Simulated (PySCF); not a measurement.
**How the numerical set-up moves the result for FrNa**

Aim: see how much the energy and properties of FrNa depend on the numerical set-up.

The runs use PySCF 2.14.0; method and basis as typed in the scripts.

7 further runs of the same task are left out: 1 for a known fault of the program, 6 that didn't finish.

**1. Starting geometry**

FrNa: 2 atoms, charge 0, spin multiplicity 1.

Bond lengths: Fr1–Na2 3.591 Å.

**2. Base script**

The input, input.py:

```python
from pyscf import gto, scf, mp

mol = gto.M(
    atom='Fr 0 0 0; Na 0 0 3.591',
    basis='crenbl',
    ecp={'Fr': 'crenbl', 'Na': 'crenbl'},
    charge=0,
    spin=0,
    symmetry=True,
    verbose=4,
)
mf = scf.RHF(mol)
mf.kernel()
mp.MP2(mf).kernel()
mf.dip_moment()
print('orbital energies (hartree):', mf.mo_energy[..., max(0, mol.nelec[1]-3):mol.nelec[0]+3].round(4))
```

On the command line:

```
OMP_NUM_THREADS=1 python input.py
```

The log of this run is left out.

In short: E(SCF) = -66.390169 Eh, 9 cycles, E(MP2) − E(SCF) = -0.25406 Eh, μ = 4.63 D (of the SCF density).

The bond length is a typed value, not an optimised one.

**3. Jorge-dzp (core potential off)**

Run 1 changes basis set: crenbl → jorge-dzp; core potential: on → off. The core potential changes with it: totals don't compare.

input.py: that of step 2 with these lines changed.

```diff
@@ -4,4 +4,3 @@
     atom='Fr 0 0 0; Na 0 0 3.591',
-    basis='crenbl',
-    ecp={'Fr': 'crenbl', 'Na': 'crenbl'},
+    basis='jorge-dzp',
     charge=0,
```

On the command line:

```
OMP_NUM_THREADS=1 python input.py
```

The log of the run:

```text
PySCF version 2.14.0

[INPUT] verbose = 4
[INPUT] num. atoms = 2
[INPUT] num. electrons = 98
[INPUT] charge = 0
[INPUT] spin (= nelec alpha-beta = 2S) = 0
[INPUT] symmetry True subgroup None
[INPUT] Mole.unit = angstrom
[INPUT] Symbol           X                Y                Z      unit          X                Y                Z       unit  Magmom
[INPUT]  1 Fr     0.000000000000   0.000000000000   0.000000000000 AA    0.000000000000   0.000000000000   0.000000000000 Bohr   0.0
[INPUT]  2 Na     0.000000000000   0.000000000000   3.591000000000 AA    0.000000000000   0.000000000000   6.786006513313 Bohr   0.0

nuclear repulsion = 141.025505667068
point group symmetry = Coov
symmetry origin: [0.         0.         0.76169461]
symmetry axis x: [1. 0. 0.]
symmetry axis y: [0. 1. 0.]
symmetry axis z: [0. 0. 1.]
num. orbitals of irrep A1 = 33
num. orbitals of irrep E1x = 17
num. orbitals of irrep E1y = 17
num. orbitals of irrep E2x = 6
num. orbitals of irrep E2y = 6
num. orbitals of irrep E3x = 1
num. orbitals of irrep E3y = 1
number of shells = 33
number of NR pGTOs = 191
number of NR cGTOs = 81
basis = jorge-dzp
ecp = {}

******** <class 'pyscf.scf.hf_symm.SymAdaptedRHF'> ********
method = SymAdaptedRHF
initial guess = minao
damping factor = 0
level_shift factor = 0
DIIS = <class 'pyscf.scf.diis.CDIIS'>
diis_start_cycle = 1
diis_space = 8
diis_damp = 0
SCF conv_tol = 1e-09
SCF conv_tol_grad = None
SCF max_cycles = 50
direct_scf = True
direct_scf_tol = 1e-13
Freeze 0 electrons in irreps []
    98 free electrons in irreps A1 E1x E1y E2x E2y E3x E3y
Set gradient conv threshold to 3.16228e-05
Initial guess from minao.
init E= -21171.4888766931
HOMO (A1) = -0.190775586069959  LUMO (A1) = -0.0858055191461311  gap/eV = 2.85638
cycle= 1 E= -22626.8975462415  delta_E= -1.46e+03  |g|=  2.6  |ddm|= 8.15
HOMO (A1) = -0.125794609434926  LUMO (A1) = 0.0177041976208194  gap/eV = 3.90480
cycle= 2 E= -22626.9406618437  delta_E= -0.0431  |g|= 0.0871  |ddm|= 2.23
HOMO (A1) = -0.133918929858464  LUMO (A1) = 0.0125206132953259  gap/eV = 3.98482
cycle= 3 E= -22626.9421809697  delta_E= -0.00152  |g|= 0.0151  |ddm|= 0.231
HOMO (A1) = -0.132163686630776  LUMO (A1) = 0.0128169599792844  gap/eV = 3.94512
cycle= 4 E= -22626.9422890585  delta_E= -0.000108  |g|= 0.00326  |ddm|= 0.0696
HOMO (A1) = -0.131940077302737  LUMO (A1) = 0.0126250848782394  gap/eV = 3.93382
cycle= 5 E= -22626.9423199803  delta_E= -3.09e-05  |g|= 0.00102  |ddm|= 0.0408
HOMO (A1) = -0.131641576893523  LUMO (A1) = 0.012623818556591  gap/eV = 3.92566
cycle= 6 E= -22626.9423234375  delta_E= -3.46e-06  |g|= 0.000208  |ddm|= 0.0149
HOMO (A1) = -0.131638747753751  LUMO (A1) = 0.0126459161248835  gap/eV = 3.92619
cycle= 7 E= -22626.9423235448  delta_E= -1.07e-07  |g|= 5.95e-05  |ddm|= 0.00234
HOMO (A1) = -0.131629157065618  LUMO (A1) = 0.0126578810436513  gap/eV = 3.92625
cycle= 8 E= -22626.9423235505  delta_E= -5.73e-09  |g|= 6.14e-06  |ddm|= 0.000452
HOMO (A1) = -0.131629713746246  LUMO (A1) = 0.0126589500500032  gap/eV = 3.92629
cycle= 9 E= -22626.9423235507  delta_E= -1.46e-10  |g|= 1.23e-06  |ddm|= 7.9e-05
HOMO (A1) = -0.131629743158602  LUMO (A1) = 0.0126590955061445  gap/eV = 3.92630
Extra cycle  E= -22626.9423235507  delta_E=    0  |g|= 4.47e-07  |ddm|= 1.03e-05
converged SCF energy = -22626.9423235507

******** <class 'pyscf.mp.mp2.RMP2'> ********
nocc = 49, nmo = 81
E(RMP2) = -22627.0859837902  E_corr = -0.143660239561107
E(SCS-RMP2) = -22627.0873025991  E_corr = -0.144979048431202
E_corr(same-spin) = -0.0316306604332226
E_corr(oppo-spin) = -0.112029579127884
Dipole moment(X, Y, Z, Debye):  0.00000,  0.00000, -6.75948
orbital energies (hartree): [-0.6315 -0.6311 -0.1316  0.0127  0.0432  0.0432]
```

Run time: 2.8 s. Hardware: 1 thread of Arm Neoverse V1, shared host; peak memory 0.22 GiB.

Outcome: E(SCF) = -22626.942324 Eh, 9 cycles, E(MP2) − E(SCF) = -0.14366 Eh, μ = 6.76 D (of the SCF density).

No relativity is included for the heavy element.

**4. Density fitting auto**

Run 2 changes density fitting: none → auto.

input.py: that of step 2 with these lines changed.

```diff
@@ -12,2 +12,3 @@
 mf = scf.RHF(mol)
+mf = mf.density_fit()
 mf.kernel()
```

On the command line:

```
OMP_NUM_THREADS=1 python input.py
```

The log of the run:

```text
[... 4 set-up lines left out, the same as in an earlier log ...]
[INPUT] num. electrons = 18
[... 8 set-up lines left out, the same as in an earlier log ...]
nuclear repulsion = 11.9363280658647
[... 5 set-up lines left out, the same as in an earlier log ...]
num. orbitals of irrep A1 = 24
num. orbitals of irrep E1x = 13
num. orbitals of irrep E1y = 13
num. orbitals of irrep E2x = 4
num. orbitals of irrep E2y = 4
number of shells = 24
number of NR pGTOs = 58
number of NR cGTOs = 58
basis = crenbl
ecp = {'Fr': 'crenbl', 'Na': 'crenbl'}
[... 1 set-up line left out, the same as in an earlier log ...]
******** <class 'pyscf.df.df_jk.DFSymAdaptedRHF'> ********
method = DFSymAdaptedRHF
[... 10 set-up lines left out, the same as in an earlier log ...]
direct_scf = False
[... 1 set-up line left out, the same as in an earlier log ...]
    18 free electrons in irreps A1 E1x E1y E2x E2y
[... 2 set-up lines left out, the same as in an earlier log ...]
******** <class 'pyscf.df.df.DF'> ********
auxbasis = None
ETB for Na: l = 0, exps = 0.05828 * 2^n , n = 0..9
ETB for Na: l = 1, exps = 0.24199120645180477 * 2^n , n = 0..7
ETB for Na: l = 2, exps = 1.0048 * 2^n , n = 0..5
ETB for Fr: l = 0, exps = 0.0452 * 2^n , n = 0..5
ETB for Fr: l = 1, exps = 0.047444283111877664 * 2^n , n = 0..5
ETB for Fr: l = 2, exps = 0.04725335966891667 * 2^n , n = 0..5
ETB for Fr: l = 3, exps = 0.04959959677255451 * 2^n , n = 0..5
ETB for Fr: l = 4, exps = 0.0494 * 2^n , n = 0..5
[... 1 set-up line left out, the same as in an earlier log ...]
WARN: Even tempered Gaussians are generated as DF auxbasis for  Na Fr
[... 1 set-up line left out, the same as in an earlier log ...]
init E= -56.07895000041
HOMO (A1) = -0.186329817788281  LUMO (A1) = -0.079025242128878  gap/eV = 2.91991
cycle= 1 E= -66.3693308553377  delta_E= -10.3  |g|= 0.563  |ddm|= 47.1
HOMO (A1) = -0.136405712353756  LUMO (A1) = 0.0114609373130845  gap/eV = 4.02366
cycle= 2 E= -66.3911829862333  delta_E= -0.0219  |g|= 0.0382  |ddm|= 6.55
HOMO (A1) = -0.141186982080681  LUMO (A1) = 0.00891053231622507  gap/eV = 4.08436
cycle= 3 E= -66.3916266160111  delta_E= -0.000444  |g|= 0.00835  |ddm|= 1.11
HOMO (A1) = -0.140171091186293  LUMO (A1) = 0.00849645067231641  gap/eV = 4.04545
cycle= 4 E= -66.3916791361174  delta_E= -5.25e-05  |g|= 0.00265  |ddm|= 0.0801
HOMO (A1) = -0.140274302084665  LUMO (A1) = 0.00844794982055985  gap/eV = 4.04694
cycle= 5 E= -66.3916941287559  delta_E= -1.5e-05  |g|= 0.00102  |ddm|= 0.0364
HOMO (A1) = -0.140135263919185  LUMO (A1) = 0.00844450044399547  gap/eV = 4.04306
cycle= 6 E= -66.3916968676994  delta_E= -2.74e-06  |g|= 0.000122  |ddm|= 0.0243
HOMO (A1) = -0.140101917882114  LUMO (A1) = 0.00846238441220315  gap/eV = 4.04264
cycle= 7 E= -66.3916968900077  delta_E= -2.23e-08  |g|= 3.38e-05  |ddm|= 0.00251
HOMO (A1) = -0.140097020730965  LUMO (A1) = 0.00847020888969086  gap/eV = 4.04272
cycle= 8 E= -66.3916968915266  delta_E= -1.52e-09  |g|= 9.64e-06  |ddm|= 0.000849
HOMO (A1) = -0.140095717798887  LUMO (A1) = 0.00847311974084475  gap/eV = 4.04276
cycle= 9 E= -66.3916968917053  delta_E= -1.79e-10  |g|= 1.32e-06  |ddm|= 0.000415
HOMO (A1) = -0.14009567084562  LUMO (A1) = 0.00847341275820179  gap/eV = 4.04277
Extra cycle  E= -66.3916968917083  delta_E= -2.98e-12  |g|= 5.28e-07  |ddm|= 2.79e-05
converged SCF energy = -66.3916968917083

******** <class 'pyscf.mp.dfmp2.DFRMP2'> ********
nocc = 9, nmo = 58
E(DFRMP2) = -66.6452991203641  E_corr = -0.253602228655854
E(SCS-DFRMP2) = -66.6379946179462  E_corr = -0.246297726237888
E_corr(same-spin) = -0.0669518632490039
E_corr(oppo-spin) = -0.18665036540685
Dipole moment(X, Y, Z, Debye):  0.00000,  0.00000, -4.64578
orbital energies (hartree): [-0.625  -0.625  -0.1401  0.0085  0.0323  0.0323]
```

Wall time 0.88 s (1 thread of Arm Neoverse V1, shared host).

Outcome: E(SCF) = -66.391697 Eh (-0.0416 eV from the base), 9 cycles, E(MP2) − E(SCF) = -0.25360 Eh, μ = 4.65 D (of the SCF density).

**5. Side by side**

```
                           run  E(SCF) (hartree)  from base (eV)  cycles  gap (eV)  SCF dipole (D)  functions              after the SCF
                          base        -66.390169               0       9      4.05            4.63         58  MP2 correlation -6.913 eV
jorge-dzp (core potential off)     -22626.942324  not comparable       9      3.93            6.76         81  MP2 correlation -3.909 eV
          density fitting auto        -66.391697         -0.0416       9      4.04            4.65         58  MP2 correlation -6.901 eV
```

Wall time on 1 thread of Arm Neoverse V1, shared host, start-up included: base 1 s; jorge-dzp (core potential off) 2.8 s; density fitting auto 0.88 s.

**Reading.** Total energies from different bases, Hamiltonians or methods carry different errors, so properties are taken as differences within one set-up.
